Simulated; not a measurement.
# Y6Zr26O61 defect cell: relaxing the atoms and nudged elastic band, part 2 of 2

The task, for Y6Zr26O61 defect cell: 2 runs in a chain (relaxing the atoms and nudged elastic band).

DFT PBE, scalar-relativistic, plane waves, PAW. Earlier steps stand in the parts before.

## Step 3: Nudged elastic band

Input file input.yaml:

```yaml
crystal:
  lattice:
    - [10.28, 0.0, 0.0]
    - [0.0, 10.28, 0.0]
    - [0.0, 0.0, 10.28]
  atoms:
    - { symbol: "Y", position: [0.500831, 0.006679, 0.007071] }
    - { symbol: Zr, position: [0.727577, 0.265212, 0.981297] }
    - { symbol: Zr, position: [0.735624, 0.990408, 0.256983] }
    - { symbol: Zr, position: [0.011166, 0.998798, 0.979803] }
    - { symbol: Zr, position: [0.240912, 0.25584, 0.002532] }
    - { symbol: Zr, position: [0.511827, 0.525812, 0.025973] }
    - { symbol: Zr, position: [0.762791, 0.783005, 0.99327] }
    - { symbol: "Y", position: [0.240633, 0.002523, 0.249207] }
    - { symbol: Zr, position: [0.500891, 0.260183, 0.23927] }
    - { symbol: Zr, position: [0.76751, 0.492937, 0.246549] }
    - { symbol: Zr, position: [0.488098, 0.007088, 0.494617] }
    - { symbol: "Y", position: [0.745452, 0.247601, 0.497904] }
    - { symbol: Zr, position: [0.747802, 0.012186, 0.750956] }
    - { symbol: Zr, position: [0.98828, 0.512885, 0.999547] }
    - { symbol: "Y", position: [0.248921, 0.7481, 0.993514] }
    - { symbol: Zr, position: [0.015265, 0.268907, 0.263426] }
    - { symbol: Zr, position: [0.260476, 0.501327, 0.248616] }
    - { symbol: Zr, position: [0.486917, 0.766241, 0.245025] }
    - { symbol: Zr, position: [0.9947, 0.012821, 0.483857] }
    - { symbol: Zr, position: [0.245375, 0.238632, 0.508387] }
    - { symbol: Zr, position: [0.496669, 0.485557, 0.500078] }
    - { symbol: Zr, position: [0.773878, 0.761161, 0.509405] }
    - { symbol: Zr, position: [0.268466, 0.012613, 0.761434] }
    - { symbol: Zr, position: [0.476893, 0.269763, 0.760027] }
    - { symbol: "Y", position: [0.732155, 0.508105, 0.743263] }
    - { symbol: Zr, position: [0.011529, 0.743382, 0.257554] }
    - { symbol: Zr, position: [0.992788, 0.494113, 0.515079] }
    - { symbol: Zr, position: [0.270408, 0.741493, 0.490397] }
    - { symbol: Zr, position: [0.98381, 0.265251, 0.768652] }
    - { symbol: Zr, position: [0.254837, 0.514787, 0.742151] }
    - { symbol: "Y", position: [0.50335, 0.756296, 0.756802] }
    - { symbol: Zr, position: [0.996109, 0.739814, 0.755014] }
    - { symbol: O, position: [0.657977, 0.128449, 0.112819] }
    - { symbol: O, position: [0.883527, 0.37318, 0.122937] }
    - { symbol: O, position: [0.871495, 0.120103, 0.351487] }
    - { symbol: O, position: [0.09053, 0.129551, 0.111639] }
    - { symbol: O, position: [0.384518, 0.38724, 0.09834] }
    - { symbol: O, position: [0.610031, 0.610068, 0.191229] }
    - { symbol: O, position: [0.859412, 0.936291, 0.101815] }
    - { symbol: O, position: [0.36467, 0.125398, 0.396863] }
    - { symbol: O, position: [0.877842, 0.619076, 0.385846] }
    - { symbol: O, position: [0.640181, 0.084384, 0.597475] }
    - { symbol: O, position: [0.873114, 0.379278, 0.621674] }
    - { symbol: O, position: [0.872799, 0.133436, 0.905698] }
    - { symbol: O, position: [0.112069, 0.606937, 0.121166] }
    - { symbol: O, position: [0.373089, 0.879645, 0.125407] }
    - { symbol: O, position: [0.13179, 0.386414, 0.405471] }
    - { symbol: O, position: [0.399623, 0.624941, 0.38207] }
    - { symbol: O, position: [0.623907, 0.864763, 0.39196] }
    - { symbol: O, position: [0.147674, 0.083971, 0.603232] }
    - { symbol: O, position: [0.361421, 0.380719, 0.606979] }
    - { symbol: O, position: [0.633412, 0.616039, 0.562312] }
    - { symbol: O, position: [0.928328, 0.867484, 0.604115] }
    - { symbol: O, position: [0.371491, 0.132112, 0.889533] }
    - { symbol: O, position: [0.588715, 0.391386, 0.888257] }
    - { symbol: O, position: [0.879579, 0.639834, 0.88843] }
    - { symbol: O, position: [0.121327, 0.874881, 0.402701] }
    - { symbol: O, position: [0.127445, 0.646576, 0.611363] }
    - { symbol: O, position: [0.360233, 0.883286, 0.615828] }
    - { symbol: O, position: [0.086183, 0.361887, 0.922015] }
    - { symbol: O, position: [0.380889, 0.60638, 0.880473] }
    - { symbol: O, position: [0.641361, 0.903062, 0.888244] }
    - { symbol: O, position: [0.127005, 0.878723, 0.844935] }
    - { symbol: O, position: [0.887274, 0.377214, 0.372682] }
    - { symbol: O, position: [0.147174, 0.634923, 0.357454] }
    - { symbol: O, position: [0.116363, 0.373838, 0.657673] }
    - { symbol: O, position: [0.380361, 0.371655, 0.355117] }
    - { symbol: O, position: [0.631969, 0.39963, 0.37469] }
    - { symbol: O, position: [0.872663, 0.869954, 0.356525] }
    - { symbol: O, position: [0.117647, 0.141373, 0.371824] }
    - { symbol: O, position: [0.606228, 0.361646, 0.632295] }
    - { symbol: O, position: [0.877582, 0.628131, 0.636498] }
    - { symbol: O, position: [0.850923, 0.382646, 0.8687] }
    - { symbol: O, position: [0.119895, 0.612021, 0.860618] }
    - { symbol: O, position: [0.153383, 0.361129, 0.160721] }
    - { symbol: O, position: [0.374618, 0.873594, 0.372205] }
    - { symbol: O, position: [0.604529, 0.123587, 0.352516] }
    - { symbol: O, position: [0.378061, 0.62479, 0.627235] }
    - { symbol: O, position: [0.673367, 0.848036, 0.654961] }
    - { symbol: O, position: [0.891317, 0.125674, 0.638415] }
    - { symbol: O, position: [0.324818, 0.361257, 0.848227] }
    - { symbol: O, position: [0.63164, 0.64665, 0.906732] }
    - { symbol: O, position: [0.882333, 0.879833, 0.85689] }
    - { symbol: O, position: [0.12625, 0.130001, 0.856806] }
    - { symbol: O, position: [0.63476, 0.377503, 0.127361] }
    - { symbol: O, position: [0.862886, 0.647431, 0.136223] }
    - { symbol: O, position: [0.103975, 0.865919, 0.12272] }
    - { symbol: O, position: [0.389628, 0.132858, 0.639668] }
    - { symbol: O, position: [0.378044, 0.880899, 0.869235] }
    - { symbol: O, position: [0.62787, 0.152915, 0.843318] }
    - { symbol: O, position: [0.369427, 0.633597, 0.136489] }
    - { symbol: O, position: [0.627687, 0.860681, 0.137729] }
    - { symbol: O, position: [0.371472, 0.145325, 0.141473] }
scf:
  occupations: { method: gaussian, width: 0.02 }
output:
  forces: true
  stress: false
  eigenvalues: true
hamiltonian:
  xc: pbe
kpoints:
  mp_grid: { grid: [1, 1, 1] }
neb:
  images: 3
  f_tol: 0.05
  final_atoms:
    - { symbol: "Y", position: [0.4924817276, -0.0017582142, 0.00923227] }
    - { symbol: Zr, position: [0.7221765849, 0.262105768, 0.9728415426] }
    - { symbol: Zr, position: [0.7310029614, 0.9881898575, 0.2561969485] }
    - { symbol: Zr, position: [0.0035552632, 1.0117224221, 0.9948038435] }
    - { symbol: Zr, position: [0.2501129787, 0.2544281523, -0.0001187651] }
    - { symbol: Zr, position: [0.5177852169, 0.5230526431, 0.0324426983] }
    - { symbol: Zr, position: [0.7679211795, 0.7836028629, 0.9904594528] }
    - { symbol: "Y", position: [0.2356128815, 0.0029759924, 0.2509129968] }
    - { symbol: Zr, position: [0.4968414617, 0.2549440392, 0.2332762488] }
    - { symbol: Zr, position: [0.769253815, 0.4903084028, 0.2495715222] }
    - { symbol: Zr, position: [0.4875603682, 0.01206742, 0.4853759849] }
    - { symbol: "Y", position: [0.7450277601, 0.243147925, 0.4979877029] }
    - { symbol: Zr, position: [0.7547387821, -0.0030174776, 0.7388780581] }
    - { symbol: Zr, position: [0.9819667816, 0.5181201922, 0.992043108] }
    - { symbol: "Y", position: [0.2513437881, 0.7345373521, 1.0077596981] }
    - { symbol: Zr, position: [0.0221800065, 0.2769345893, 0.2588035625] }
    - { symbol: Zr, position: [0.2505887863, 0.5136066567, 0.2637954638] }
    - { symbol: Zr, position: [0.4831769045, 0.7623390626, 0.2580117918] }
    - { symbol: Zr, position: [0.9983422861, 0.022503217, 0.4909626316] }
    - { symbol: Zr, position: [0.2483755472, 0.2505056041, 0.503643335] }
    - { symbol: Zr, position: [0.4990305477, 0.4827572244, 0.4883185119] }
    - { symbol: Zr, position: [0.7644730708, 0.7582911485, 0.5014647855] }
    - { symbol: Zr, position: [0.2747060037, 0.0142738025, 0.7423983134] }
    - { symbol: Zr, position: [0.4804209783, 0.2715861859, 0.7568427221] }
    - { symbol: "Y", position: [0.7307147784, 0.511599847, 0.7418559328] }
    - { symbol: Zr, position: [0.0061132506, 0.7455365022, 0.2579452762] }
    - { symbol: Zr, position: [0.9877547143, 0.4881779097, 0.5173742768] }
    - { symbol: Zr, position: [0.2592443804, 0.7573680466, 0.516667488] }
    - { symbol: Zr, position: [0.98336858, 0.2666983129, 0.7703883534] }
    - { symbol: Zr, position: [0.2513223356, 0.5148189654, 0.7453090577] }
    - { symbol: "Y", position: [0.4957090418, 0.757301264, 0.7690182553] }
    - { symbol: Zr, position: [0.9984753842, 0.7417903607, 0.7329535797] }
    - { symbol: O, position: [0.6434023161, 0.1300145399, 0.1066073558] }
    - { symbol: O, position: [0.8967734454, 0.3837939309, 0.1272247469] }
    - { symbol: O, position: [0.8737129263, 0.1115898514, 0.355902133] }
    - { symbol: O, position: [0.0861294077, 0.1361457048, 0.1207534818] }
    - { symbol: O, position: [0.4044640565, 0.3657360972, 0.0807351417] }
    - { symbol: O, position: [0.6083713254, 0.6064215759, 0.2127357552] }
    - { symbol: O, position: [0.8505128983, 0.9432117546, 0.100315397] }
    - { symbol: O, position: [0.3688162365, 0.1359597618, 0.3838668768] }
    - { symbol: O, position: [0.8836170038, 0.6140230701, 0.3794650634] }
    - { symbol: O, position: [0.6497186928, 0.0659746675, 0.5882530258] }
    - { symbol: O, position: [0.8694693297, 0.3783395888, 0.6293597273] }
    - { symbol: O, position: [0.8763044525, 0.1429665077, 0.9144167205] }
    - { symbol: O, position: [0.1076096375, 0.6023066947, 0.1273198113] }
    - { symbol: O, position: [0.3706873063, 0.8707393222, 0.13506673] }
    - { symbol: O, position: [0.1308962682, 0.399377658, 0.4004367971] }
    - { symbol: O, position: [0.3922841096, 0.6291585992, 0.3950324198] }
    - { symbol: O, position: [0.6139950018, 0.8644676854, 0.3944609303] }
    - { symbol: O, position: [0.1490593231, 0.1045789936, 0.603341692] }
    - { symbol: O, position: [0.3607378612, 0.3929697036, 0.6028529364] }
    - { symbol: O, position: [0.6359761073, 0.6082257436, 0.5478898917] }
    - { symbol: O, position: [0.9009436615, 0.8797573558, 0.5986840828] }
    - { symbol: O, position: [0.3831463134, 0.1296243192, 0.8787390595] }
    - { symbol: O, position: [0.5889126648, 0.3966421584, 0.8807680875] }
    - { symbol: O, position: [0.8742758487, 0.6419841996, 0.8756317702] }
    - { symbol: O, position: [0.1058090017, 0.8855611661, 0.3971036122] }
    - { symbol: O, position: [0.1223016791, 0.6178061005, 0.6051008987] }
    - { symbol: O, position: [0.3984562751, 0.8923532489, 0.6219423418] }
    - { symbol: O, position: [0.0901710349, 0.3651106591, 0.9196205044] }
    - { symbol: O, position: [0.3801511809, 0.5975762838, 0.8894346113] }
    - { symbol: O, position: [0.6467528199, 0.9090751784, 0.8891362877] }
    - { symbol: O, position: [0.1565883903, 0.8546340111, 0.6793953509] }
    - { symbol: O, position: [0.8841362953, 0.3684642898, 0.3768408893] }
    - { symbol: O, position: [0.1499478196, 0.6554580551, 0.36094312] }
    - { symbol: O, position: [0.11572191, 0.365297206, 0.6535107315] }
    - { symbol: O, position: [0.3800166469, 0.3777057012, 0.3464080029] }
    - { symbol: O, position: [0.6299380206, 0.3858938382, 0.3687307317] }
    - { symbol: O, position: [0.857958678, 0.8569012844, 0.3441797505] }
    - { symbol: O, position: [0.1200214537, 0.1506396672, 0.3739732965] }
    - { symbol: O, position: [0.6063747874, 0.3595705001, 0.6250716468] }
    - { symbol: O, position: [0.8769890784, 0.6301467206, 0.6257494699] }
    - { symbol: O, position: [0.8511560887, 0.388484142, 0.8723576586] }
    - { symbol: O, position: [0.1194377614, 0.6308092974, 0.8611333073] }
    - { symbol: O, position: [0.1721793317, 0.3596763247, 0.1620951881] }
    - { symbol: O, position: [0.3615323112, 0.8776503511, 0.3816395527] }
    - { symbol: O, position: [0.608655442, 0.122889157, 0.3481911213] }
    - { symbol: O, position: [0.3686333807, 0.6388817538, 0.6417410267] }
    - { symbol: O, position: [0.6768391349, 0.8232692485, 0.6679479253] }
    - { symbol: O, position: [0.8935294012, 0.1283976132, 0.6459494297] }
    - { symbol: O, position: [0.3213720938, 0.3551941265, 0.8402855736] }
    - { symbol: O, position: [0.6293505887, 0.6505499707, 0.9184774766] }
    - { symbol: O, position: [0.9125795134, 0.8826533688, 0.8590633427] }
    - { symbol: O, position: [0.1300770139, 0.1052083893, 0.8631921333] }
    - { symbol: O, position: [0.6466177707, 0.3816757272, 0.1216081101] }
    - { symbol: O, position: [0.8592219924, 0.6505609162, 0.1272552538] }
    - { symbol: O, position: [0.1008488188, 0.8666924429, 0.111979476] }
    - { symbol: O, position: [0.391522797, 0.1420180103, 0.6265771033] }
    - { symbol: O, position: [0.3505666346, 0.8762994718, 0.8757651938] }
    - { symbol: O, position: [0.638324258, 0.1575379645, 0.826396438] }
    - { symbol: O, position: [0.372468944, 0.6221849558, 0.1431113799] }
    - { symbol: O, position: [0.624396475, 0.8543127529, 0.1396755735] }
    - { symbol: O, position: [0.3638768349, 0.1343355835, 0.1341782081] }
```

Started as:

```console
> dft run input.yaml --threads 8 --pin off --max-ram 16384MiB --backend cpu --events-out ev --progress --plain --runs-dir out
```

Standard output (excerpt; [...] marks lines left out):

```text
Warning: neb: disabling space-group detection — the band's intermediate images generally break the endpoint symmetry, so no spatial operation reduces the k-mesh or symmetrises the density, except that a semilocal band can use its path's symmetry ahead of convergence; time reversal is [...]
Warning: RAYON_NUM_THREADS=8 ignored (pool sized by the plan → 8); use --threads N
[...]
[... 5 set-up lines as earlier in the session ...]
[...]
parallel-image band execution: 3 concurrent image workers
NEB image 0
Crystal: 93 atoms, lattice volume = 1086.374 Å³
Basis set: ecut = 420 eV, 21247 PW (Γ), exchange–correlation on 144×144×144 points (8 copies of the dense FFT grid, shifted against one another)
Bands: 465, of which v1, the nominal top of the filled ones, is band 372 counted from 1 (371 counted from 0)
[... 1 set-up line as earlier in the session ...]
k-points: 1
[...]
SCF iter   1: F=—  HF=-166650.048838 eV  |F-HF|=—  |Δ(HF+E_count)|=         —  Δρ=3.55e-3  dr2=1.10e-1  ethr=1.77e-3  ⟨swp⟩=5.0  Hψ=1686  notcnv=0  defer=54
[...]
SCF iter   2: F=—  HF=-166650.034670 eV  |F-HF|=—  |Δ(HF+E_count)|=   1.42e-2  Δρ=1.85e-3  dr2=1.88e-2  ethr=1.47e-5  ⟨swp⟩=2.0  Hψ=918  notcnv=0  defer=82
```

## Step 4: The log goes on

Output, continued (excerpt; [...] marks lines left out):

```text
SCF iter   3: F=—  HF=-166650.037684 eV  |F-HF|=—  |Δ(HF+E_count)|=   3.01e-3  Δρ=8.04e-4  dr2=5.20e-3  ethr=2.53e-6  ⟨swp⟩=2.0  Hψ=573  notcnv=0  defer=82
[...]
NEB image 4
[...]
NEB end point (image 0): max|allowed force component| = 7.200e-3 eV/Å (the criterion of neb.relax_end_points is 1.000e-2)
NEB end point (image 4): max|allowed force component| = 2.963e-2 eV/Å (the criterion of neb.relax_end_points is 1.000e-2)
NEB image 1
[...]
NEB image 2
[...]
NEB image 3
[...]
SCF iter   9: F=-166649.186032 eV  HF=-166649.186032 eV  |F-HF|=2.29e-8  |Δ(HF+E_count)|=   6.00e-8  Δρ=1.39e-6  dr2=2.09e-8  ethr=1.34e-11  ⟨swp⟩=13.0  Hψ=2208  notcnv=0
[...]
NEB iter   1: max|band force component| = 6.651e-1 eV/Å  barrier→ = 0.8884 eV  barrier← = 0.2906 eV  Δτ_max = 0.0817 Å  (45 SCF iters)
[...]
NEB iter  10: max|band force component| = 3.298e-2 eV/Å  barrier→ = 0.7309 eV  barrier← = 0.1332 eV  CI = image 3  CI's point: of a kind that is not told: the force calls were inconclusive, a negative curvature could not be distinguished from the path's own, the only one lies far off the [...]
SCF converged after 6 iterations
Free energy (F): -166649.310442 eV
[...]
E sigma→0 (E₀):  -166649.310442 eV
Fermi energy:    12.798120 eV
[...]
--- Forces (eV/Å), atoms counted from 1 ---
  atom   1  Y     -0.00111479     0.00108548     0.00945158
  atom   2  Zr    -0.00815033    -0.00635712     0.00044942
  atom   3  Zr    -0.01000344     0.00365559    -0.00580413
  atom   4  Zr     0.00394766     0.00516278     0.00581609
  atom   5  Zr     0.00154983    -0.00592473     0.00378217
  atom   6  Zr    -0.00064985    -0.00331443     0.00071433
  atom   7  Zr    -0.00855983    -0.00012261     0.00337107
  atom   8  Y     -0.00217812     0.00547617     0.00633901
[...]
```

## Step 5: The output, continued

Output, continued (excerpt; [...] marks lines left out):

```text
  atom  73  O     -0.00034899    -0.00128780     0.00169187
  atom  74  O     -0.00147135     0.00361427     0.00022715
  atom  75  O      0.00135106     0.00330249    -0.00289631
  atom  76  O      0.00206682    -0.00502306     0.00355125
  atom  77  O      0.00245656     0.00254396     0.00425766
  atom  78  O      0.00306686    -0.00131137    -0.00773127
  atom  79  O      0.00007990    -0.00972441     0.00086478
  atom  80  O      0.00052934    -0.00037723    -0.00034599
[...]
--- Band table (eV) ---
[...]
this run last wrote the band of iteration 10 to <dir>; this run last wrote the band within `neb.f_tol` of iteration 9 to <dir>
--- NEB band (5 images, 10 band iterations, 489 SCF iterations) ---
  forward barrier  = 0.730943 eV
  backward barrier = 0.133185 eV
[...]
    - { symbol: O, position: [0.9060949156312508, 0.8796376414888665, 0.8632966931014016] }
    - { symbol: O, position: [0.1287773226799263, 0.10917747510293029, 0.864757572845847] }
    - { symbol: O, position: [0.6383748493881, 0.3791110109299018, 0.12427752950208323] }
    - { symbol: O, position: [0.8613180517087793, 0.6496495718348558, 0.13077964080035354] }
    - { symbol: O, position: [0.10206969708692945, 0.8662962109992731, 0.11290761294116411] }
    - { symbol: O, position: [0.392500755450948, 0.13802092128332358, 0.6309487658857493] }
    - { symbol: O, position: [0.3667977705285005, 0.8796702940080503, 0.8748509416512201] }
    - { symbol: O, position: [0.6336107288423402, 0.15545511844121598, 0.8322780110272162] }
    - { symbol: O, position: [0.3705189977263204, 0.6305648137685167, 0.13909748999703803] }
    - { symbol: O, position: [0.6260220979288977, 0.8576364027810212, 0.13879003884015467] }
    - { symbol: O, position: [0.36749088614506836, 0.1411327671287194, 0.13718347086442878] }
```

It took 10 min on 8 threads of Arm Neoverse V1, shared host; peak memory 4.6 GiB.

## Step 6: Images and barrier

Images 0 and 4 are the ends. Energies count from image 0; the path length is the program's own measure over all atoms.

| image | path (Å) | energy (eV) | O63 x y z (Å) | band force (eV/Å) |
| --- | --- | --- | --- | --- |
| 0 | 0.000 | 0.0000 | 1.31 9.03 8.69 | - |
| 1 | 0.585 | 0.1694 | 1.37 8.97 8.43 | 0.030 |
| 2 | 1.170 | 0.5617 | 1.50 8.85 7.97 | 0.033 |
| 3* | 1.756 | 0.7309 | 1.57 8.80 7.48 | 0.021 |
| 4 | 2.679 | 0.5978 | 1.61 8.79 6.98 | - |

The star marks the climbing image.

image, energy (eV) and a bar:
```
        0      0.000 
        1      0.169 #######
        2      0.562 #######################
        3      0.731 ##############################
        4      0.598 #########################
```

The top of the band by iteration:

| iteration | highest image above image 0 (eV) | largest band force (eV/Å) |
| --- | --- | --- |
| 1 | 0.8884 | 0.665 |
| 2 | 0.7704 | 0.274 |
| 3 | 0.7557 | 0.141 |
| 4 | 0.7469 | 0.089 |
| 5 | 0.7381 | 0.071 |
| 6 | 0.7359 | 0.078 |
| 7 | 0.7330 | 0.068 |
| 8 | 0.7322 | 0.034 |
| 9 | 0.7314 | 0.032 |
| 10 | 0.7309 | 0.033 |

Positions (Å) of image 3:

```xyz
93
Lattice="10.280 0.000 0.000 0.000 10.280 0.000 0.000 0.000 10.280" Properties=species:S:1:pos:R:3 pbc="T T T" image=3 dE=0.7309
Y     5.116    0.031    0.073
Zr    7.433    2.706   10.028
Zr    7.529   10.181    2.651
Zr    0.029   10.385   10.220
Zr    2.530    2.618    0.005
Zr    5.291    5.401    0.306
Zr    7.886    8.046   10.195
Y     2.452    0.039    2.577
Zr    5.122    2.666    2.429
Zr    7.886    5.054    2.550
Zr    5.017    0.109    5.022
Y     7.647    2.530    5.126
Zr    7.760    0.011    7.627
Zr   10.110    5.283   10.216
Y     2.583    7.608   10.274
Zr    0.170    2.814    2.700
Zr    2.625    5.192    2.594
Zr    4.980    7.873    2.574
Zr   10.228    0.184    5.006
Zr    2.535    2.526    5.194
Zr    5.106    4.989    5.090
Zr    7.901    7.812    5.180
Zr    2.800    0.126    7.689
Zr    4.910    2.786    7.803
Y     7.519    5.249    7.630
Zr    0.088    7.637    2.639
Zr   10.174    5.032    5.316
Zr    2.747    7.694    5.170
Zr   10.106    2.720    7.904
Zr    2.595    5.293    7.633
Y     5.128    7.786    7.848
Zr   10.256    7.606    7.615
O     6.689    1.330    1.128
O     9.131    3.891    1.291
O     8.965    1.207    3.636
O     0.874    1.373    1.247
O     4.010    3.916    0.957
O     6.255    6.253    2.081
O     8.768    9.676    1.068
O     3.763    1.356    3.997
O     9.079    6.347    3.903
O     6.665    0.731    6.074
O     8.950    3.886    6.450
O     8.974    1.419    9.351
O     1.122    6.199    1.248
O     3.816    9.013    1.330
O     1.347    4.068    4.118
O     4.076    6.476    4.009
O     6.371    8.895    4.038
O     1.523    1.010    6.200
O     3.705    3.978    6.228
O     6.530    6.285    5.689
O     9.321    9.017    6.203
O     3.890    1.368    9.086
O     6.036    4.059    9.094
O     8.992    6.567    9.048
O     1.197    9.052    4.193
O     1.284    6.429    6.186
O     3.977    9.120    6.329
O     0.884    3.684    9.468
O     3.906    6.189    9.093
O     6.670    9.329    9.140
O     1.566    8.797    7.484
O     9.078    3.837    3.869
O     1.585    6.677    3.621
O     1.187    3.781    6.732
O     3.902    3.863    3.618
O     6.471    4.045    3.821
O     8.933    8.904    3.614
O     1.211    1.511    3.840
O     6.227    3.706    6.464
O     9.017    6.460    6.448
O     8.737    3.956    8.945
O     1.213    6.350    8.847
O     1.648    3.690    1.650
O     3.787    9.016    3.853
O     6.234    1.289    3.598
O     3.851    6.490    6.526
O     6.946    8.551    6.820
O     9.185    1.313    6.598
O     3.302    3.693    8.690
O     6.474    6.683    9.400
O     9.315    9.043    8.875
O     1.324    1.122    8.890
O     6.562    3.897    1.278
O     8.854    6.678    1.344
O     1.049    8.906    1.161
O     4.035    1.419    6.486
O     3.771    9.043    8.993
O     6.514    1.598    8.556
O     3.809    6.482    1.430
O     6.436    8.817    1.427
O     3.778    1.451    1.410
```

## Step 7: Results

What follows sums up all 2 parts.

```
step  energy (eV)  gap on the mesh (eV)  time
   2  -166649.444                  3.79  93 s
```

| quantity | value |
| --- | --- |
| barrier forwards | 0.73 eV |
| barrier backwards | 0.13 eV |
| second end relative to first | +0.598 eV |
| highest image | 3 of 0 to 4, climbing |
| band iterations | 10 |
| lowest curvatures at the top | -0.81 and 0.50 eV/Å² |

What this shows: The top lies 0.73 eV above the first end, or 28 kT at room temperature, which at an assumed attempt frequency of 10^13 s⁻¹ means a rate near 10^1 s⁻¹. Going back costs 0.13 eV, since the second end is 0.60 eV above the first. The test of curvatures at the top gave "unresolved", so the point may be no simple saddle.

The gaps are Kohn-Sham values of a semilocal functional, not quasiparticle or optical gaps. Such gaps usually fall short of the measured ones.
